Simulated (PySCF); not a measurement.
# CH₈GeOSi: core binding energies at several levels of theory, part 2 of 2

PySCF 2.14.0. Atoms count from 0.

**7. Core holes by ΔSCF: HF, X2C**

Job settings and geometry (Å):

```
{"job": {"kind": "xps", "xc": "HF"}, "charge": 0, "multiplicity": 1}
C      2.261617     0.386195     0.275557
O      0.888472     0.638011     0.204310
Ge    -0.233092    -0.703721    -0.174944
Si    -2.394431     0.288243    -0.141619
H      2.674700    -0.000746    -0.677154
H      2.521112    -0.340074     1.071675
H      2.781165     1.330792     0.504139
H      0.155298    -1.288666    -1.554784
H     -0.050675    -1.809721     0.893345
H     -3.412692    -0.737850    -0.523980
H     -2.447904     1.416883    -1.117405
H     -2.701258     0.794048     1.229261
```

With the program's defaults for keys left out, this is: delta-SCF UKS HF, pcX-2 on the ionised atom, pcseg-1 elsewhere, spin-free X2C.

What it wrote:

```text
ground state, core basis on atom 0 (C), 144 functions
  cycle   1  E = -2499.13567473  |g| = 5.41e-01
  cycle   2  E = -2499.19489990  |g| = 3.38e-01
  cycle   3  E = -2499.21685641  |g| = 6.27e-02
  cycle   4  E = -2499.21820635  |g| = 1.24e-02
  cycle   5  E = -2499.21827192  |g| = 2.80e-03
  cycle   6  E = -2499.21827616  |g| = 7.53e-04
  cycle   7  E = -2499.21827654  |g| = 1.90e-04
  E(ground) = -2499.21827654 Eh
hole in C 1s of atom 0
  cycle   1  E = -2487.94158921  |g| = 1.48e+00
  cycle   2  E = -2488.29474068  |g| = 7.66e-01
  cycle   3  E = -2488.48006451  |g| = 1.21e-01
  cycle   4  E = -2488.48578774  |g| = 3.86e-02
  cycle   5  E = -2488.48665360  |g| = 1.90e-02
  cycle   6  E = -2488.48725976  |g| = 1.13e-02
  cycle   7  E = -2488.48763026  |g| = 4.15e-03
  cycle   8  E = -2488.48767842  |g| = 1.32e-03
  cycle   9  E = -2488.48768210  |g| = 5.65e-04
  cycle  10  E = -2488.48768277  |g| = 2.53e-04
  E(ion) = -2488.48768277 Eh   <S^2> = 0.7960   hole on atom = 1.000   binding energy = 291.994 eV
ground state, core basis on atom 1 (O), 144 functions
  cycle   1  E = -2499.25281109  |g| = 3.88e-02
  cycle   2  E = -2499.25295117  |g| = 1.06e-02
  cycle   3  E = -2499.25296656  |g| = 6.10e-03
  cycle   4  E = -2499.25297261  |g| = 5.74e-04
  cycle   5  E = -2499.25297278  |g| = 2.29e-04
  E(ground) = -2499.25297278 Eh
hole in O 1s of atom 1
  cycle   1  E = -2478.70010699  |g| = 2.21e+00
  cycle   2  E = -2479.21033126  |g| = 1.21e+00
  cycle   3  E = -2479.53092330  |g| = 1.08e-01
  cycle   4  E = -2479.53440987  |g| = 2.16e-02
  cycle   5  E = -2479.53479872  |g| = 1.14e-02
  cycle   6  E = -2479.53494630  |g| = 4.15e-03
  cycle   7  E = -2479.53497086  |g| = 1.14e-03
  cycle   8  E = -2479.53497259  |g| = 3.63e-04
  E(ion) = -2479.53497259 Eh   <S^2> = 0.7704   hole on atom = 1.000   binding energy = 536.554 eV
ground state, core basis on atom 3 (Si), 155 functions
  cycle   1  E = -2499.28200617  |g| = 8.29e-02
  cycle   2  E = -2499.28231865  |g| = 3.14e-02
  cycle   3  E = -2499.28246808  |g| = 1.25e-02
  cycle   4  E = -2499.28249715  |g| = 7.01e-04
  cycle   5  E = -2499.28249748  |g| = 2.21e-04
  E(ground) = -2499.28249748 Eh
hole in Si 1s of atom 3
  cycle   1  E = -2430.33457594  |g| = 4.32e+00
  cycle   2  E = -2431.29489688  |g| = 1.01e+00
  cycle   3  E = -2431.39410366  |g| = 7.72e-02
  cycle   4  E = -2431.39557658  |g| = 1.34e-02
  cycle   5  E = -2431.39568396  |g| = 5.77e-03
  cycle   6  E = -2431.39571666  |g| = 3.13e-03
  cycle   7  E = -2431.39573226  |g| = 1.70e-03
  cycle   8  E = -2431.39574124  |g| = 7.92e-04
  cycle   9  E = -2431.39574332  |g| = 3.09e-04
  E(ion) = -2431.39574332 Eh   <S^2> = 0.7553   hole on atom = 1.000   binding energy = 1847.293 eV
hole in Si 2p of atom 3
  cycle   1  E = -2495.04555211  |g| = 1.20e+00
  cycle   2  E = -2495.34518363  |g| = 3.97e-01
  cycle   3  E = -2495.37260777  |g| = 2.69e-02
  cycle   4  E = -2495.37315597  |g| = 1.08e-02
  cycle   5  E = -2495.37329365  |g| = 6.21e-03
  cycle   6  E = -2495.37335958  |g| = 3.49e-03
  cycle   7  E = -2495.37338799  |g| = 1.59e-03
  cycle   8  E = -2495.37339583  |g| = 6.52e-04
  cycle   9  E = -2495.37339695  |g| = 2.70e-04
  E(ion) = -2495.37339695 Eh   <S^2> = 0.7639   hole on atom = 1.002   binding energy = 106.372 eV
  2p3/2 = 106.167 eV   2p1/2 = 106.761 eV
```

Wall time 19 s (1 thread of Arm Neoverse V1, shared host); peak memory 0.57 GiB.

The holes in one table. −ε is the ground-state orbital energy:

```tsv
hole	stands for	environment	ΔSCF (eV; 2p as the shell's mean)	−ε (eV)	⟨S²⟩
C1s on C0	C0	methyl carbon bonded to O	291.99	306.9	0.796
O1s on O1	O1	oxygen bonded to C, Ge	536.55	559.3	0.770
Si1s on Si3	Si3	silicon bonded to Ge, 3 H	1847.29	1876.2	0.755
Si2p on Si3	Si3	silicon bonded to Ge, 3 H	106.37	115.3	0.764
```

With the spin-orbit splitting: Si3 2p3/2 106.17, 2p1/2 106.76 eV. The table gives each 2p level as the mean over the whole 2p shell (two parts 2p3/2, one part 2p1/2), which differs a little from the single hole in the log.

**8. Core-electron binding energies: SCAN, X2C**

Same as in step 7 but for these lines:

```diff
@@ -1,2 +1,2 @@
-{"job": {"kind": "xps", "xc": "HF"}, "charge": 0, "multiplicity": 1}
+{"job": {"kind": "xps", "basis": "pcX-1"}, "charge": 0, "multiplicity": 1}
 C      2.261617     0.386195     0.275557
```

Level: delta-SCF UKS SCAN, pcX-1 on the ionised atom, pcseg-1 elsewhere, spin-free X2C.

What it wrote:

```text
ground state, core basis on atom 0 (C), 123 functions
  cycle   1  E = -2502.02863184  |g| = 6.36e-01
  cycle   2  E = -2501.59801847  |g| = 1.54e+00
  cycle   3  E = -2502.11022466  |g| = 8.65e-02
  cycle   4  E = -2502.11172466  |g| = 4.54e-02
  cycle   5  E = -2502.11217933  |g| = 1.37e-02
  cycle   6  E = -2502.11222824  |g| = 1.78e-03
  cycle   7  E = -2502.11222613  |g| = 7.54e-04
  cycle   8  E = -2502.11222838  |g| = 7.60e-05
  E(ground) = -2502.27845058 Eh
hole in C 1s of atom 0
  cycle   1  E = -2490.83053314  |g| = 1.49e+00
  cycle   2  E = -2489.23593200  |g| = 2.21e+00
  cycle   3  E = -2491.21103080  |g| = 5.97e-01
  cycle   4  E = -2491.29911106  |g| = 4.60e-01
  cycle   5  E = -2491.37606440  |g| = 9.67e-02
  cycle   6  E = -2491.37975007  |g| = 2.48e-02
  cycle   7  E = -2491.38016654  |g| = 5.51e-03
  cycle   8  E = -2491.38018989  |g| = 2.31e-03
  cycle   9  E = -2491.38019760  |g| = 1.20e-03
  cycle  10  E = -2491.38019804  |g| = 4.31e-04
  E(ion) = -2491.54586018 Eh   <S^2> = 0.7717   hole on atom = 1.000   binding energy = 292.049 eV
ground state, core basis on atom 1 (O), 123 functions
  cycle   1  E = -2502.11514732  |g| = 3.99e-02
  cycle   2  E = -2502.11488842  |g| = 4.67e-02
  cycle   3  E = -2502.11546366  |g| = 8.43e-03
  cycle   4  E = -2502.11546330  |g| = 8.13e-03
  cycle   5  E = -2502.11547487  |g| = 3.67e-04
  E(ground) = -2502.27974659 Eh
hole in O 1s of atom 1
  cycle   1  E = -2481.53137929  |g| = 2.23e+00
  cycle   2  E = -2480.94247244  |g| = 2.25e+00
  cycle   3  E = -2482.29261370  |g| = 4.47e-01
  cycle   4  E = -2482.35359515  |g| = 1.16e-01
  cycle   5  E = -2482.36072315  |g| = 2.87e-02
  cycle   6  E = -2482.36124342  |g| = 6.75e-03
  cycle   7  E = -2482.36126417  |g| = 2.15e-03
  cycle   8  E = -2482.36127039  |g| = 6.60e-04
  cycle   9  E = -2482.36127084  |g| = 2.25e-04
  E(ion) = -2482.52773491 Eh   <S^2> = 0.7625   hole on atom = 1.000   binding energy = 537.480 eV
ground state, core basis on atom 3 (Si), 135 functions
  cycle   1  E = -2502.20785380  |g| = 1.81e-01
  cycle   2  E = -2502.20771826  |g| = 4.72e-02
  cycle   3  E = -2502.20699103  |g| = 7.37e-02
  cycle   4  E = -2502.20803160  |g| = 8.79e-03
  cycle   5  E = -2502.20804356  |g| = 8.16e-04
  cycle   6  E = -2502.20804394  |g| = 1.23e-04
  E(ground) = -2502.33284842 Eh
hole in Si 1s of atom 3
  cycle   1  E = -2433.27773318  |g| = 4.35e+00
  cycle   2  E = -2431.78024632  |g| = 2.41e+00
  cycle   3  E = -2425.27857263  |g| = 2.75e+00
  cycle   4  E = -2434.25159668  |g| = 3.93e-01
  cycle   5  E = -2434.31027919  |g| = 2.34e-01
  cycle   6  E = -2434.34157471  |g| = 6.43e-02
  cycle   7  E = -2434.34280870  |g| = 3.00e-02
  cycle   8  E = -2434.34325786  |g| = 9.56e-03
  cycle   9  E = -2434.34331085  |g| = 1.90e-03
  cycle  10  E = -2434.34331424  |g| = 6.17e-04
  cycle  11  E = -2434.34331490  |g| = 1.55e-04
  E(ion) = -2434.47650914 Eh   <S^2> = 0.7524   hole on atom = 1.000   binding energy = 1846.465 eV
hole in Si 2p of atom 3
  cycle   1  E = -2497.93252995  |g| = 1.23e+00
  cycle   2  E = -2497.83524637  |g| = 1.04e+00
  cycle   3  E = -2498.23129977  |g| = 2.10e-01
  cycle   4  E = -2498.25437176  |g| = 1.33e-01
  cycle   5  E = -2498.25987275  |g| = 6.63e-02
  cycle   6  E = -2498.26200445  |g| = 7.67e-03
  cycle   7  E = -2498.26202583  |g| = 3.66e-03
  cycle   8  E = -2498.26203375  |g| = 6.06e-04
  cycle   9  E = -2498.26203274  |g| = 1.28e-04
  E(ion) = -2498.39854384 Eh   <S^2> = 0.7526   hole on atom = 1.002   binding energy = 107.058 eV
  2p3/2 = 106.841 eV   2p1/2 = 107.461 eV
```

Run time: 16 s. Hardware: 1 thread of Arm Neoverse V1, shared host; peak memory 0.4 GiB.

Binding energies by hole, beside the orbital energy of the ground state; the difference holds orbital relaxation and, for a density functional, its self-interaction error:

```tsv
hole	stands for	environment	ΔSCF (eV; 2p as the shell's mean)	−ε (eV)	⟨S²⟩
C1s on C0	C0	methyl carbon bonded to O	292.05	274.6	0.772
O1s on O1	O1	oxygen bonded to C, Ge	537.48	516.1	0.762
Si1s on Si3	Si3	silicon bonded to Ge, 3 H	1846.47	1793.5	0.752
Si2p on Si3	Si3	silicon bonded to Ge, 3 H	107.05	96.4	0.753
```

With the spin-orbit splitting: Si3 2p3/2 106.84, 2p1/2 107.46 eV. The table gives each 2p level as the mean over the whole 2p shell (two parts 2p3/2, one part 2p1/2), which differs a little from the single hole in the log.

**9. X-ray photoelectron lines: SCAN, X2C**

Same as in step 8 but for these lines:

```diff
@@ -1,2 +1,2 @@
-{"job": {"kind": "xps", "basis": "pcX-1"}, "charge": 0, "multiplicity": 1}
+{"job": {"kind": "xps", "basis": "def2-TZVP"}, "charge": 0, "multiplicity": 1}
 C      2.261617     0.386195     0.275557
```

Level: delta-SCF UKS SCAN, def2-TZVP on the ionised atom, pcseg-1 elsewhere, spin-free X2C.

What it wrote:

```text
ground state, core basis on atom 0 (C), 130 functions
  cycle   1  E = -2502.04704639  |g| = 6.41e-01
  cycle   2  E = -2501.59461602  |g| = 1.58e+00
  cycle   3  E = -2502.13013432  |g| = 9.36e-02
  cycle   4  E = -2502.13175400  |g| = 5.36e-02
  cycle   5  E = -2502.13239565  |g| = 1.43e-02
  cycle   6  E = -2502.13244886  |g| = 1.93e-03
  cycle   7  E = -2502.13245124  |g| = 8.29e-04
  cycle   8  E = -2502.13244963  |g| = 8.59e-05
  E(ground) = -2502.29900073 Eh
hole in C 1s of atom 0
  cycle   1  E = -2490.85017693  |g| = 1.46e+00
  cycle   2  E = -2489.28709952  |g| = 2.07e+00
  cycle   3  E = -2491.19395023  |g| = 6.29e-01
  cycle   4  E = -2491.30588715  |g| = 4.61e-01
  cycle   5  E = -2491.38288592  |g| = 9.61e-02
  cycle   6  E = -2491.38654107  |g| = 2.77e-02
  cycle   7  E = -2491.38706074  |g| = 5.73e-03
  cycle   8  E = -2491.38708658  |g| = 2.63e-03
  cycle   9  E = -2491.38710089  |g| = 1.26e-03
  cycle  10  E = -2491.38710244  |g| = 5.07e-04
  cycle  11  E = -2491.38710029  |g| = 8.75e-05
  E(ion) = -2491.55282061 Eh   <S^2> = 0.7709   hole on atom = 1.000   binding energy = 292.418 eV
ground state, core basis on atom 1 (O), 130 functions
  cycle   1  E = -2502.15852167  |g| = 5.27e-02
  cycle   2  E = -2502.15677245  |g| = 1.08e-01
  cycle   3  E = -2502.15902194  |g| = 9.52e-03
  cycle   4  E = -2502.15903852  |g| = 2.56e-03
  cycle   5  E = -2502.15904120  |g| = 5.91e-04
  cycle   6  E = -2502.15904358  |g| = 1.27e-04
  E(ground) = -2502.32433361 Eh
hole in O 1s of atom 1
  cycle   1  E = -2481.56820417  |g| = 2.14e+00
  cycle   2  E = -2481.01506505  |g| = 2.03e+00
  cycle   3  E = -2482.28138439  |g| = 5.20e-01
  cycle   4  E = -2482.37496416  |g| = 1.14e-01
  cycle   5  E = -2482.38181766  |g| = 3.17e-02
  cycle   6  E = -2482.38242646  |g| = 4.85e-03
  cycle   7  E = -2482.38243873  |g| = 2.30e-03
  cycle   8  E = -2482.38244327  |g| = 5.88e-04
  cycle   9  E = -2482.38244140  |g| = 2.53e-04
  E(ion) = -2482.54955751 Eh   <S^2> = 0.7623   hole on atom = 1.000   binding energy = 538.099 eV
ground state, core basis on atom 3 (Si), 132 functions
  cycle   1  E = -2502.15270430  |g| = 8.70e-02
  cycle   2  E = -2502.14897217  |g| = 1.61e-01
  cycle   3  E = -2502.15382040  |g| = 1.84e-02
  cycle   4  E = -2502.15387741  |g| = 1.89e-03
  cycle   5  E = -2502.15388126  |g| = 4.15e-04
  E(ground) = -2502.27945354 Eh
hole in Si 1s of atom 3
  cycle   1  E = -2433.20333718  |g| = 2.95e+00
  cycle   2  E = -2431.10752659  |g| = 2.30e+00
  cycle   3  E = -2427.67314890  |g| = 2.58e+00
  cycle   4  E = -2434.04342873  |g| = 3.93e-01
  cycle   5  E = -2434.11476338  |g| = 2.32e-01
  cycle   6  E = -2434.14655423  |g| = 6.35e-02
  cycle   7  E = -2434.14747160  |g| = 4.19e-02
  cycle   8  E = -2434.14833606  |g| = 6.85e-03
  cycle   9  E = -2434.14836994  |g| = 1.76e-03
  cycle  10  E = -2434.14836849  |g| = 8.57e-04
  cycle  11  E = -2434.14837275  |g| = 3.39e-04
  E(ion) = -2434.28198501 Eh   <S^2> = 0.7523   hole on atom = 1.000   binding energy = 1850.305 eV
hole in Si 2p of atom 3
  cycle   1  E = -2497.87616080  |g| = 1.18e+00
  cycle   2  E = -2496.15853946  |g| = 1.56e+00
  cycle   3  E = -2497.77448138  |g| = 9.01e-01
  cycle   4  E = -2498.16510838  |g| = 1.88e-01
  cycle   5  E = -2498.19094435  |g| = 1.48e-01
  cycle   6  E = -2498.20035850  |g| = 2.79e-02
  cycle   7  E = -2498.20067396  |g| = 9.51e-03
  cycle   8  E = -2498.20073017  |g| = 2.02e-03
  cycle   9  E = -2498.20073031  |g| = 5.98e-04
  cycle  10  E = -2498.20073139  |g| = 1.91e-04
  E(ion) = -2498.33892156 Eh   <S^2> = 0.7525   hole on atom = 1.003   binding energy = 107.227 eV
  2p3/2 = 107.017 eV   2p1/2 = 107.627 eV
```

Run time: 19 s. Hardware: 1 thread of Arm Neoverse V1, shared host; peak memory 0.41 GiB.

The holes in one table. −ε is the ground-state orbital energy:

```tsv
hole	stands for	environment	ΔSCF (eV; 2p as the shell's mean)	−ε (eV)	⟨S²⟩
C1s on C0	C0	methyl carbon bonded to O	292.42	274.6	0.771
O1s on O1	O1	oxygen bonded to C, Ge	538.10	516.3	0.762
Si1s on Si3	Si3	silicon bonded to Ge, 3 H	1850.31	1794.5	0.752
Si2p on Si3	Si3	silicon bonded to Ge, 3 H	107.22	96.4	0.752
```

With the spin-orbit splitting: Si3 2p3/2 107.02, 2p1/2 107.63 eV. The table gives each 2p level as the mean over the whole 2p shell (two parts 2p3/2, one part 2p1/2), which differs a little from the single hole in the log.

**10. Core holes by ΔSCF: SCAN, non-relativistic**

Same as in step 9 but for these lines:

```diff
@@ -1,2 +1,2 @@
-{"job": {"kind": "xps", "basis": "def2-TZVP"}, "charge": 0, "multiplicity": 1}
+{"job": {"kind": "xps", "x2c": false}, "charge": 0, "multiplicity": 1}
 C      2.261617     0.386195     0.275557
```

Level: delta-SCF UKS SCAN, pcX-2 on the ionised atom, pcseg-1 elsewhere, non-relativistic.

What it wrote:

```text
ground state, core basis on atom 0 (C), 144 functions
  cycle   1  E = -2484.20179849  |g| = 6.61e-01
  cycle   2  E = -2483.75144191  |g| = 1.58e+00
  cycle   3  E = -2484.28810702  |g| = 1.13e-01
  cycle   4  E = -2484.29051127  |g| = 5.79e-02
  cycle   5  E = -2484.29128040  |g| = 1.53e-02
  cycle   6  E = -2484.29134133  |g| = 2.84e-03
  cycle   7  E = -2484.29133982  |g| = 9.04e-04
  cycle   8  E = -2484.29133815  |g| = 8.91e-05
  E(ground) = -2484.45590039 Eh
hole in C 1s of atom 0
  cycle   1  E = -2473.01016670  |g| = 1.50e+00
  cycle   2  E = -2471.33726064  |g| = 2.26e+00
  cycle   3  E = -2473.39573166  |g| = 5.93e-01
  cycle   4  E = -2473.47952778  |g| = 4.68e-01
  cycle   5  E = -2473.55860110  |g| = 9.92e-02
  cycle   6  E = -2473.56236315  |g| = 2.55e-02
  cycle   7  E = -2473.56278344  |g| = 6.98e-03
  cycle   8  E = -2473.56282303  |g| = 2.65e-03
  cycle   9  E = -2473.56282954  |g| = 1.47e-03
  cycle  10  E = -2473.56282993  |g| = 5.03e-04
  cycle  11  E = -2473.56283081  |g| = 1.18e-04
  E(ion) = -2473.72679074 Eh   <S^2> = 0.7725   hole on atom = 1.000   binding energy = 291.954 eV
ground state, core basis on atom 1 (O), 144 functions
  cycle   1  E = -2484.31964763  |g| = 6.51e-02
  cycle   2  E = -2484.31844843  |g| = 9.07e-02
  cycle   3  E = -2484.31989680  |g| = 2.77e-02
  cycle   4  E = -2484.32002859  |g| = 5.55e-03
  cycle   5  E = -2484.32003138  |g| = 9.33e-04
  cycle   6  E = -2484.32003221  |g| = 1.56e-04
  E(ground) = -2484.48334686 Eh
hole in O 1s of atom 1
  cycle   1  E = -2463.74410952  |g| = 2.23e+00
  cycle   2  E = -2463.15361626  |g| = 2.28e+00
  cycle   3  E = -2464.52047874  |g| = 4.30e-01
  cycle   4  E = -2464.57508732  |g| = 1.19e-01
  cycle   5  E = -2464.58247980  |g| = 3.12e-02
  cycle   6  E = -2464.58308278  |g| = 7.05e-03
  cycle   7  E = -2464.58310217  |g| = 2.14e-03
  cycle   8  E = -2464.58310404  |g| = 7.82e-04
  cycle   9  E = -2464.58310712  |g| = 2.61e-04
  E(ion) = -2464.74785213 Eh   <S^2> = 0.7632   hole on atom = 1.000   binding energy = 537.030 eV
ground state, core basis on atom 3 (Si), 155 functions
  cycle   1  E = -2484.32306877  |g| = 8.09e-02
  cycle   2  E = -2484.31929089  |g| = 1.60e-01
  cycle   3  E = -2484.32417015  |g| = 8.89e-03
  cycle   4  E = -2484.32418529  |g| = 2.73e-03
  cycle   5  E = -2484.32418614  |g| = 5.53e-04
  cycle   6  E = -2484.32418804  |g| = 9.01e-05
  E(ground) = -2484.44860519 Eh
hole in Si 1s of atom 3
  cycle   1  E = -2415.56249489  |g| = 4.32e+00
  cycle   2  E = -2413.93077049  |g| = 2.48e+00
  cycle   3  E = -2407.48790760  |g| = 2.75e+00
  cycle   4  E = -2416.52709394  |g| = 4.02e-01
  cycle   5  E = -2416.58804625  |g| = 2.39e-01
  cycle   6  E = -2416.62102051  |g| = 4.56e-02
  cycle   7  E = -2416.62171975  |g| = 2.45e-02
  cycle   8  E = -2416.62192984  |g| = 1.15e-02
  cycle   9  E = -2416.62199641  |g| = 1.91e-03
  cycle  10  E = -2416.62199752  |g| = 6.94e-04
  cycle  11  E = -2416.62199715  |g| = 1.79e-04
  E(ion) = -2416.75334649 Eh   <S^2> = 0.7526   hole on atom = 1.000   binding energy = 1842.082 eV
hole in Si 2p of atom 3
  cycle   1  E = -2480.05141093  |g| = 1.22e+00
  cycle   2  E = -2479.26278797  |g| = 1.41e+00
  cycle   3  E = -2480.17002803  |g| = 6.34e-01
  cycle   4  E = -2480.36349955  |g| = 1.88e-01
  cycle   5  E = -2480.37427761  |g| = 1.12e-01
  cycle   6  E = -2480.38064574  |g| = 1.97e-02
  cycle   7  E = -2480.38081157  |g| = 7.49e-03
  cycle   8  E = -2480.38084152  |g| = 2.36e-03
  cycle   9  E = -2480.38084638  |g| = 6.43e-04
  cycle  10  E = -2480.38084653  |g| = 2.88e-04
  E(ion) = -2480.51698896 Eh   <S^2> = 0.7527   hole on atom = 1.002   binding energy = 106.985 eV
  2p3/2 = 106.771 eV   2p1/2 = 107.387 eV
```

It took 20 s on 1 thread of Arm Neoverse V1, shared host; peak memory 0.54 GiB.

Binding energies by hole, beside the orbital energy of the ground state; the difference holds orbital relaxation and, for a density functional, its self-interaction error:

```tsv
hole	stands for	environment	ΔSCF (eV; 2p as the shell's mean)	−ε (eV)	⟨S²⟩
C1s on C0	C0	methyl carbon bonded to O	291.95	274.7	0.773
O1s on O1	O1	oxygen bonded to C, Ge	537.03	516.0	0.763
Si1s on Si3	Si3	silicon bonded to Ge, 3 H	1842.08	1789.3	0.753
Si2p on Si3	Si3	silicon bonded to Ge, 3 H	106.98	96.4	0.753
```

With the spin-orbit splitting: Si3 2p3/2 106.77, 2p1/2 107.39 eV. The table gives each 2p level as the mean over the whole 2p shell (two parts 2p3/2, one part 2p1/2), which differs a little from the single hole in the log.

**11. What came out**

This closing draws on all 2 parts.

| quantity | value |
| --- | --- |
| rotational constants (main isotopes) | 8.34, 1.80, 1.55 GHz |
| C1s binding energies, SCAN/pcX-2 | C0 292.04 eV |
| O1s binding energies, SCAN/pcX-2 | O1 537.39 eV |
| Si1s binding energies, SCAN/pcX-2 | Si3 1846.44 eV |
| Si2p binding energies, SCAN/pcX-2 | Si3 106.94 eV |
| C1s binding energies, B3LYP/pcX-2 | C0 292.10 eV |
| O1s binding energies, B3LYP/pcX-2 | O1 537.15 eV |
| Si1s binding energies, B3LYP/pcX-2 | Si3 1845.08 eV |
| Si2p binding energies, B3LYP/pcX-2 | Si3 106.90 eV |
| C1s binding energies, PBE0/pcX-2 | C0 291.50 eV |
| O1s binding energies, PBE0/pcX-2 | O1 536.69 eV |
| Si1s binding energies, PBE0/pcX-2 | Si3 1844.24 eV |
| Si2p binding energies, PBE0/pcX-2 | Si3 106.57 eV |
| C1s binding energies, PBE/pcX-2 | C0 291.09 eV |
| O1s binding energies, PBE/pcX-2 | O1 536.47 eV |
| Si1s binding energies, PBE/pcX-2 | Si3 1843.12 eV |
| Si2p binding energies, PBE/pcX-2 | Si3 106.25 eV |
| C1s binding energies, HF/pcX-2 | C0 291.99 eV |
| O1s binding energies, HF/pcX-2 | O1 536.55 eV |
| Si1s binding energies, HF/pcX-2 | Si3 1847.29 eV |
| Si2p binding energies, HF/pcX-2 | Si3 106.37 eV |
| C1s binding energies, SCAN/pcX-1 | C0 292.05 eV |
| O1s binding energies, SCAN/pcX-1 | O1 537.48 eV |
| Si1s binding energies, SCAN/pcX-1 | Si3 1846.47 eV |
| Si2p binding energies, SCAN/pcX-1 | Si3 107.05 eV |
| C1s binding energies, SCAN/def2-TZVP | C0 292.42 eV |
| O1s binding energies, SCAN/def2-TZVP | O1 538.10 eV |
| Si1s binding energies, SCAN/def2-TZVP | Si3 1850.31 eV |
| Si2p binding energies, SCAN/def2-TZVP | Si3 107.22 eV |
| C1s binding energies, SCAN/pcX-2, non-relativistic | C0 291.95 eV |
| O1s binding energies, SCAN/pcX-2, non-relativistic | O1 537.03 eV |
| Si1s binding energies, SCAN/pcX-2, non-relativistic | Si3 1842.08 eV |
| Si2p binding energies, SCAN/pcX-2, non-relativistic | Si3 106.98 eV |

Single values in the summary come from the first sound run of each kind (SCAN/pcX-2), which need not be the best level. The start of the PBE0/def2-SVP relaxation was shaken at random by about 0.01 Å, so part of the energy gained, and of the first lengths quoted, undoes that. Over 14 steps the energy fell by 0.330 eV; of the close pairs, Ge2–Si3 changed most, 2.293 to 2.378 Å.
